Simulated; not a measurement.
**Lu2AsN: how the settings move a single-point run**

Question: which choices in the input matter for Lu2AsN? The cell is built on a prototype (ordering on rocksalt) and needn't be the phase found in nature.

Computed with an electronic-structure code (reference: DFT, PBE, plane waves, PAW, unless a step's input says otherwise).

6 further runs of the same task are left out: 3 for a known fault of the program, 3 that didn't finish.

**1. The starting structure**

It takes space group R-3m (No. 166, trigonal). The conventional cell has a = 3.622 Å, b = 3.622 Å, c = 18.525 Å, α = 90.00°, β = 90.00°, γ = 120.00°. Around N (site symmetry -3m) lie 6 Lu at 2.46 Å. Around As (site symmetry -3m) lie 6 Lu at 2.75 Å. Lu (site symmetry 3m) has 3 N at 2.46 Å and 3 As at 2.75 Å as nearest neighbours.

Coordinates:

```xyz
4
Lattice="1.8108 1.0455 6.1750 -1.8108 1.0455 6.1750 0.0000 -2.0910 6.1750" Properties=species:S:1:pos:R:3 pbc="T T T"
N     1.8108    1.0455    6.1750
As    0.0000    0.0000    9.2625
Lu    0.0000    0.0000    4.8751
Lu    0.0000    0.0000   13.6499
```

**2. Reference**

Input file input.yaml:

```yaml
crystal:
  lattice:
    - [1.8108393492, 1.0454885857, 6.174994302]
    - [-1.8108393492, 1.0454885857, 6.174994302]
    - [0.0, -2.0909771714, 6.174994302]
  atoms:
    - { symbol: "N", position: [1.0, 0.0, 0.0] }
    - { symbol: As, position: [0.5, 0.5, 0.5] }
    - { symbol: Lu, position: [0.2631637544, 0.2631637544, 0.2631637544] }
    - { symbol: Lu, position: [0.7368362456, 0.7368362456, 0.7368362456] }
kpoints:
  mp_grid: { grid: [6, 6, 6] }
hamiltonian:
  xc: pbe
scf:
  occupations: { method: fermi_dirac, width: 0.02 }
  n_extra_bands: 5
output:
  forces: true
  stress: true
  eigenvalues: true
```

Launch:

```console
$ dft run input.yaml --threads 4 --pin off --max-ram 3686MiB --backend cpu --events-out ev --progress --plain --runs-dir out
```

Standard output, shortened:

```text
Warning: RAYON_NUM_THREADS=4 ignored (pool sized by the plan → 4); use --threads N
[...]
scf.n_extra_bands = 5 over 35 filled bands (N_el = 70.0): the run solves 40 bands
[...]
Pseudopotentials: kind: paw
Pseudopotential: N, paw, valence charge 5, recommended cutoff 420 eV (normal), N.paw
Pseudopotential: As, paw, valence charge 15, recommended cutoff 420 eV (normal), As.paw
Pseudopotential: Lu, paw, valence charge 25, recommended cutoff 420 eV (normal), Lu.paw
Functional definition: PBE
[...]
Crystal: 4 atoms, lattice volume = 70.143 Å³
Basis set: ecut = 420 eV, 1371 PW (Γ), FFT grids on a1−a3, a2−a3, a3, exchange–correlation on 50×50×90 points (8 copies of the dense FFT grid, shifted against one another)
Bands: 40, of which v1, the nominal top of the filled ones, is band 35 counted from 1 (34 counted from 0)
Symmetry: 12 space group operations
Space group: R-3m (ITA 166), of the structure as read, at distance tolerance 4.1e-5 Å
k-points: 32 of 216
[...]
SCF iter   1: F=—  HF=-34710.504478 eV  |F-HF|=—  |Δ(HF+E_count)|=         —  Δρ=5.14e-3  dr2=6.67e-2  ethr=1.77e-3  ⟨swp⟩=6.8  Hψ=5723  notcnv=0
[...]
SCF iter  10: F=-34710.487162 eV  HF=-34710.487162 eV  |F-HF|=5.68e-8  |Δ(HF+E_count)|=   2.32e-8  Δρ=1.06e-5  dr2=6.22e-8  ethr=1.43e-10  ⟨swp⟩=12.5  Hψ=8317  notcnv=0
[...]
SCF converged after 10 iterations
Free energy (F): -34710.487162 eV
[...]
E sigma→0 (E₀):  -34710.486259 eV
Entropy (-TS):   -0.001807 eV (-0.452 meV/atom)
Fermi energy:    15.678352 eV
[...]
--- Forces (eV/Å), atoms counted from 1 ---
  atom   1  N      0.00000000     0.00000000     0.00000000
  atom   2  As     0.00000000     0.00000000     0.00000000
  atom   3  Lu     0.00000000    -0.00000000     0.21275380
  atom   4  Lu    -0.00000000     0.00000000    -0.21275380
[...]
--- Stress (GPa, compression-positive) ---
        1.061216       0.000000       0.000000
        0.000000       1.061216       0.000000
        0.000000       0.000000       2.652662
  P = ⅓ Tr σ = 1.5917 GPa (15.917 kbar)
--- Band table (eV; the first three rows and the last of 32) ---
[...]
```

Run time: 2.4 s. Hardware: 4 threads of an Arm CPU, shared host; peak memory 0.43 GiB.

**3. Changing settings: ecutwfc 900**

Edit input.yaml of step 2 so:

```diff
@@ -21 +21,3 @@
   eigenvalues: true
+basis:
+  ecutwfc: 900
```

Launch:

```console
$ dft run input.yaml --threads 4 --pin off --max-ram 3686MiB --backend cpu --events-out ev --progress --plain --runs-dir out
```

Standard output, shortened:

```text
Warning: RAYON_NUM_THREADS=4 ignored (pool sized by the plan → 4); use --threads N
[...]
scf.n_extra_bands = 5 over 35 filled bands (N_el = 70.0): the run solves 40 bands
[...]
Pseudopotentials: kind: paw
Pseudopotential: N, paw, valence charge 5, recommended cutoff 420 eV (normal), N.paw
Pseudopotential: As, paw, valence charge 15, recommended cutoff 420 eV (normal), As.paw
Pseudopotential: Lu, paw, valence charge 25, recommended cutoff 420 eV (normal), Lu.paw
Functional definition: PBE
[...]
Crystal: 4 atoms, lattice volume = 70.143 Å³
Basis set: ecut = 900 eV, 4279 PW (Γ), FFT grids on a1−a3, a2−a3, a3, exchange–correlation on 72×72×128 points (8 copies of the dense FFT grid, shifted against one another)
Bands: 40, of which v1, the nominal top of the filled ones, is band 35 counted from 1 (34 counted from 0)
Symmetry: 12 space group operations
[...]
k-points: 32 of 216
[...]
SCF iter   1: F=—  HF=-34710.508286 eV  |F-HF|=—  |Δ(HF+E_count)|=         —  Δρ=5.09e-3  dr2=6.63e-2  ethr=1.77e-3  ⟨swp⟩=5.5  Hψ=5041  notcnv=0
[...]
SCF iter   9: F=-34710.495527 eV  HF=-34710.495527 eV  |F-HF|=1.48e-8  |Δ(HF+E_count)|=   9.88e-8  Δρ=1.12e-5  dr2=6.88e-8  ethr=1.43e-10  ⟨swp⟩=8.3  Hψ=6633  notcnv=0
[...]
SCF converged after 9 iterations
Free energy (F): -34710.495527 eV
[...]
E sigma→0 (E₀):  -34710.494623 eV
Entropy (-TS):   -0.001807 eV (-0.452 meV/atom)
Fermi energy:    15.677969 eV
[...]
--- Forces (eV/Å), atoms counted from 1 ---
  atom   1  N      0.00000000    -0.00000000    -0.00000000
  atom   2  As     0.00000000     0.00000000    -0.00000000
  atom   3  Lu     0.00000000    -0.00000000     0.21164979
  atom   4  Lu    -0.00000000     0.00000000    -0.21164979
[...]
--- Stress (GPa, compression-positive) ---
        1.056707       0.000000       0.000000
        0.000000       1.056707       0.000000
        0.000000       0.000000       2.645836
  P = ⅓ Tr σ = 1.5864 GPa (15.864 kbar)
--- Band table (eV; the first three rows and the last of 32) ---
[...]
```

Run time: 5.2 s. Hardware: 4 threads of an Arm CPU, shared host; peak memory 0.67 GiB.

Changing the cutoff moves the energy by -2.1 meV/atom. More plane waves (900 against 420 eV) lower the energy, so the reference carries about that much basis error. Cost: 9 SCF cycles against 10, 5.2 s against 2.4 s.

**4. Variant: preconditioner kerker**

Edit input.yaml of step 2 so:

```diff
@@ -17,2 +17,3 @@
   n_extra_bands: 5
+  mixing: { preconditioner: kerker }
 output:
```

Launch:

```console
$ dft run input.yaml --threads 4 --pin off --max-ram 3686MiB --backend cpu --events-out ev --progress --plain --runs-dir out
```

Standard output, shortened:

```text
Warning: RAYON_NUM_THREADS=4 ignored (pool sized by the plan → 4); use --threads N
[...]
scf.n_extra_bands = 5 over 35 filled bands (N_el = 70.0): the run solves 40 bands
[...]
Pseudopotentials: kind: paw
Pseudopotential: N, paw, valence charge 5, recommended cutoff 420 eV (normal), N.paw
Pseudopotential: As, paw, valence charge 15, recommended cutoff 420 eV (normal), As.paw
Pseudopotential: Lu, paw, valence charge 25, recommended cutoff 420 eV (normal), Lu.paw
Functional definition: PBE
[...]
Crystal: 4 atoms, lattice volume = 70.143 Å³
Basis set: ecut = 420 eV, 1371 PW (Γ), FFT grids on a1−a3, a2−a3, a3, exchange–correlation on 50×50×90 points (8 copies of the dense FFT grid, shifted against one another)
Bands: 40, of which v1, the nominal top of the filled ones, is band 35 counted from 1 (34 counted from 0)
Symmetry: 12 space group operations
[...]
k-points: 32 of 216
[...]
SCF iter   1: F=—  HF=-34710.504478 eV  |F-HF|=—  |Δ(HF+E_count)|=         —  Δρ=5.14e-3  dr2=6.67e-2  ethr=1.77e-3  ⟨swp⟩=6.8  Hψ=5723  notcnv=0
[...]
SCF iter  11: F=-34710.487162 eV  HF=-34710.487162 eV  |F-HF|=7.84e-9  |Δ(HF+E_count)|=   8.20e-8  Δρ=5.15e-6  dr2=9.70e-9  ethr=1.43e-10  ⟨swp⟩=12.9  Hψ=8589  notcnv=0
[...]
SCF converged after 11 iterations
Free energy (F): -34710.487162 eV
[...]
E sigma→0 (E₀):  -34710.486259 eV
Entropy (-TS):   -0.001807 eV (-0.452 meV/atom)
Fermi energy:    15.678340 eV
[...]
--- Forces (eV/Å), atoms counted from 1 ---
  atom   1  N     -0.00000000     0.00000000     0.00000000
  atom   2  As     0.00000000     0.00000000     0.00000000
  atom   3  Lu     0.00000000    -0.00000000     0.21299298
  atom   4  Lu    -0.00000000     0.00000000    -0.21299298
[...]
--- Stress (GPa, compression-positive) ---
        1.060944       0.000000       0.000000
        0.000000       1.060944       0.000000
        0.000000       0.000000       2.652396
  P = ⅓ Tr σ = 1.5914 GPa (15.914 kbar)
--- Band table (eV; the first three rows and the last of 32) ---
[...]
```

It took 2.6 s on 4 threads of an Arm CPU, shared host; peak memory 0.43 GiB.

The changed mixing doesn't alter the result here (within 0.5 meV/atom). Cost: 11 SCF cycles against 10.

**5. Variant: occupations.method cold, occupations.width 0.05**

Edit input.yaml of step 2 so:

```diff
@@ -15,3 +15,3 @@
 scf:
-  occupations: { method: fermi_dirac, width: 0.02 }
+  occupations: { method: cold, width: 0.05 }
   n_extra_bands: 5
```

Launch:

```console
$ dft run input.yaml --threads 4 --pin off --max-ram 3686MiB --backend cpu --events-out ev --progress --plain --runs-dir out
```

Standard output, shortened:

```text
Warning: RAYON_NUM_THREADS=4 ignored (pool sized by the plan → 4); use --threads N
[...]
scf.n_extra_bands = 5 over 35 filled bands (N_el = 70.0): the run solves 40 bands
[...]
Pseudopotentials: kind: paw
Pseudopotential: N, paw, valence charge 5, recommended cutoff 420 eV (normal), N.paw
Pseudopotential: As, paw, valence charge 15, recommended cutoff 420 eV (normal), As.paw
Pseudopotential: Lu, paw, valence charge 25, recommended cutoff 420 eV (normal), Lu.paw
Functional definition: PBE
[...]
Crystal: 4 atoms, lattice volume = 70.143 Å³
Basis set: ecut = 420 eV, 1371 PW (Γ), FFT grids on a1−a3, a2−a3, a3, exchange–correlation on 50×50×90 points (8 copies of the dense FFT grid, shifted against one another)
Bands: 40, of which v1, the nominal top of the filled ones, is band 35 counted from 1 (34 counted from 0)
Symmetry: 12 space group operations
[...]
SCF converged after 10 iterations
Stability not checked: this state was not tested for a lower state beside it, because cold or Methfessel-Paxton smearing, or corrected tetrahedra, fill the levels in a way that the test cannot read (fill_not_monotonic; see scf.lower_state_search)
Free energy (F): -34710.486394 eV
[...]
E sigma→0 (E₀):  -34710.486184 eV
Entropy (-TS):   -0.000632 eV (-0.158 meV/atom)
Fermi energy:    15.683637 eV
[...]
--- Forces (eV/Å), atoms counted from 1 ---
  atom   1  N      0.00000000    -0.00000000    -0.00000000
  atom   2  As     0.00000000     0.00000000     0.00000000
  atom   3  Lu     0.00000000    -0.00000000     0.21485439
  atom   4  Lu    -0.00000000     0.00000000    -0.21485439
[...]
--- Stress (GPa, compression-positive) ---
        1.050448       0.000000       0.000000
        0.000000       1.050448       0.000000
        0.000000       0.000000       2.657826
  P = ⅓ Tr σ = 1.5862 GPa (15.862 kbar)
--- Band table (eV; the first three rows and the last of 32) ---
[...]
```

It took 2.4 s on 4 threads of an Arm CPU, shared host; peak memory 0.43 GiB.

Changing the smearing hardly moves the energy: 0.0 meV/atom.

**6. Variant: xc r2scan**

Edit input.yaml of step 2 so:

```diff
@@ -13,3 +13,3 @@
 hamiltonian:
-  xc: pbe
+  xc: r2scan
 scf:
```

Launch:

```console
$ dft run input.yaml --threads 4 --pin off --max-ram 3686MiB --backend cpu --events-out ev --progress --plain --runs-dir out
```

Standard output, shortened:

```text
Warning: RAYON_NUM_THREADS=4 ignored (pool sized by the plan → 4); use --threads N
[...]
scf.n_extra_bands = 5 over 35 filled bands (N_el = 70.0): the run solves 40 bands
[...]
Pseudopotentials: kind: paw
Pseudopotential: N, paw, valence charge 5, recommended cutoff 500 eV (meta_gga), N.paw
Pseudopotential: As, paw, valence charge 15, recommended cutoff 500 eV (meta_gga), As.paw
Pseudopotential: Lu, paw, valence charge 25, recommended cutoff 500 eV (meta_gga), Lu.paw
Functional definition: r2SCAN
[...]
Crystal: 4 atoms, lattice volume = 70.143 Å³
Basis set: ecut = 500 eV, 1775 PW (Γ), FFT grids on a1−a3, a2−a3, a3, exchange–correlation on 108×108×192 points (64 copies of the dense FFT grid, shifted against one another)
Bands: 40, of which v1, the nominal top of the filled ones, is band 35 counted from 1 (34 counted from 0)
Symmetry: 12 space group operations
[...]
SCF iter   1: F=—  HF=-34743.331709 eV  |F-HF|=—  |Δ(HF+E_count)|=         —  Δρ=1.18e-2  dr2=1.75e-1  dr2_τ=8.75e-2  ethr=1.77e-3  ⟨swp⟩=5.2  Hψ=5300  notcnv=0
[...]
SCF iter  11: F=-34743.347432 eV  HF=-34743.347432 eV  |F-HF|=2.01e-9  |Δ(HF+E_count)|=   7.56e-9  Δρ=4.66e-6  dr2=1.35e-8  dr2_τ=1.65e-9  ethr=1.43e-10  ⟨swp⟩=11.1  Hψ=6968  notcnv=0
[...]
SCF converged after 11 iterations
Free energy (F): -34743.347432 eV
[...]
E sigma→0 (E₀):  -34743.346572 eV
Entropy (-TS):   -0.001721 eV (-0.430 meV/atom)
Fermi energy:    15.627201 eV
[...]
--- Forces (eV/Å), atoms counted from 1 ---
  atom   1  N      0.00000000    -0.00000000    -0.00000000
  atom   2  As     0.00000000     0.00000000    -0.00000000
  atom   3  Lu     0.00000000    -0.00000000     0.05755264
  atom   4  Lu    -0.00000000     0.00000000    -0.05755264
[...]
--- Stress (GPa, compression-positive) ---
       -0.097847       0.000000       0.000000
        0.000000      -0.097847       0.000000
        0.000000       0.000000       0.171071
  P = ⅓ Tr σ = -0.0082 GPa (-0.082 kbar)
--- Band table (eV; the first three rows and the last of 32) ---
[...]
```

It took 5.5 s on 4 threads of an Arm CPU, shared host; peak memory 0.59 GiB.

A change of functional puts the total energy on another scale; the pressure goes from 1.6 to 0.0 GPa and the largest force goes from 0.21 to 0.06 eV/Å. At this fixed cell a lower pressure means that this functional prefers a smaller volume than the reference. Cost: 11 SCF cycles against 10, 5.5 s against 2.4 s.

**7. Comparison**

| run | ending | energy change | pressure (GPa) | gap (eV) | force (eV/Å) | cycles | time |
| --- | --- | --- | --- | --- | --- | --- | --- |
| reference | converged | 0 | 1.6 | 0.00 | 0.21 | 10 | 2.4 s |
| 1: ecutwfc 900 | converged | -2.1 meV/atom | 1.6 | 0.00 | 0.21 | 9 | 5.2 s |
| 2: preconditioner kerker | converged | 0.0 meV/atom | 1.6 | 0.00 | 0.21 | 11 | 2.6 s |
| 3: occupations.method cold, occupations.width 0.05 | converged | 0.0 meV/atom (σ→0) | 1.6 | 0.00 | 0.21 | 10 | 2.4 s |
| 4: xc r2scan | converged | not comparable | 0.0 | 0.00 | 0.06 | 11 | 5.5 s |

Residual by cycle in the longest SCF loop of each run; runs are numbered as in the table. The quantity is the density residual dr2, in eV.

| cycle | reference | run 1 | run 2 | run 3 | run 4 |
| --- | --- | --- | --- | --- | --- |
| 1 | 0.0667 | 0.0663 | 0.0667 | 0.0674 | 0.175 |
| 2 | 0.00643 | 0.00652 | 0.0221 | 0.00628 | 0.0607 |
| 3 | 0.0029 | 0.00314 | 0.00812 | 0.00286 | 0.0402 |
| 4 | 3.3e-4 | 1.8e-4 | 5.2e-4 | 3.3e-4 | 0.00353 |
| 5 | 7.0e-5 | 7.2e-5 | 1.9e-4 | 7.1e-5 | 9.9e-4 |
| 6 | 6.1e-5 | 1.9e-5 | 7.1e-5 | 6.6e-5 | 2.6e-4 |
| 7 | 6.4e-6 | 1.5e-6 | 2.9e-5 | 7.1e-6 | 7.3e-5 |
| 8 | 2.4e-6 | 5.1e-7 | 4.4e-6 | 2.2e-6 | 1.2e-5 |
| 9 | 1.4e-7 | 6.9e-8 | 5.7e-7 | 1.3e-7 | 1.9e-6 |
| 10 | 6.2e-8 | - | 2.3e-7 | 6.4e-8 | 1.3e-7 |
| 11 | - | - | 9.7e-9 | - | 1.4e-8 |

What this shows: The pressure spans 0.0 to 1.6 GPa over the reference and the converged variants. Of the variants the dearest is «xc r2scan» (5.5 s), the cheapest «occupations.method cold, occupations.width 0.05» (2.4 s), on a shared host.
